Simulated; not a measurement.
# WC6O6: the cost of one run

Method: DFT PBE+D4, scalar-relativistic, plane waves, PAW.

## Step 1: Starting point

The structure is cubic, space group Pm-3m (No. 221). Conventional cell: a = 15.000 Å, b = 15.000 Å, c = 15.000 Å, α = 90.00°, β = 90.00°, γ = 90.00°. W (site symmetry m-3m) is surrounded by 6 C at 2.06 Å. Around C (site symmetry 4mm) lie 1 O at 1.15 Å. Around O (site symmetry 4mm) lie 1 C at 1.15 Å.

Coordinates:

```
CELL_PARAMETERS angstrom
15.00000 0.00000 0.00000
0.00000 15.00000 0.00000
0.00000 0.00000 15.00000
ATOMIC_POSITIONS crystal
W 0.50000 0.50000 0.50000
C 0.63733 0.50000 0.50000
C 0.36267 0.50000 0.50000
C 0.50000 0.63733 0.50000
C 0.50000 0.36267 0.50000
C 0.50000 0.50000 0.63733
C 0.50000 0.50000 0.36267
O 0.71400 0.50000 0.50000
O 0.28600 0.50000 0.50000
O 0.50000 0.71400 0.50000
O 0.50000 0.28600 0.50000
O 0.50000 0.50000 0.71400
O 0.50000 0.50000 0.28600
```

## Step 2: Relaxing the atoms: WC6O6 in a box, no spin

File input.yaml:

```yaml
crystal:
  lattice:
    - [15.0, 0.0, 0.0]
    - [0.0, 15.0, 0.0]
    - [0.0, 0.0, 15.0]
  atoms:
    - { symbol: W, position: [0.5, 0.5, 0.5] }
    - { symbol: C, position: [0.63733333, 0.5, 0.5] }
    - { symbol: C, position: [0.36266667, 0.5, 0.5] }
    - { symbol: C, position: [0.5, 0.63733333, 0.5] }
    - { symbol: C, position: [0.5, 0.36266667, 0.5] }
    - { symbol: C, position: [0.5, 0.5, 0.63733333] }
    - { symbol: C, position: [0.5, 0.5, 0.36266667] }
    - { symbol: O, position: [0.714, 0.5, 0.5] }
    - { symbol: O, position: [0.286, 0.5, 0.5] }
    - { symbol: O, position: [0.5, 0.714, 0.5] }
    - { symbol: O, position: [0.5, 0.286, 0.5] }
    - { symbol: O, position: [0.5, 0.5, 0.714] }
    - { symbol: O, position: [0.5, 0.5, 0.286] }
scf:
  occupations: { method: gaussian, width: 0.05 }
output:
  forces: true
  stress: false
  eigenvalues: true
  write_density: true
  write_potential: true
  elf: true
  volumetric_format: npy
hamiltonian:
  xc: pbe
  dispersion: d4
relax:
  f_tol: 0.01
kpoints:
  mp_grid: { grid: [1, 1, 1] }
```

Launch:

```console
$ dft run input.yaml --threads 8 --pin off --max-ram 24576MiB --backend cpu --events-out ev --progress --plain --runs-dir out
```

Q: Estimate wall time and peak memory on 8 threads of Intel Xeon Platinum 8259CL at 2.50GHz (Skylake/Cascade Lake), shared host.

About 13 s, with a peak of 2 GiB.
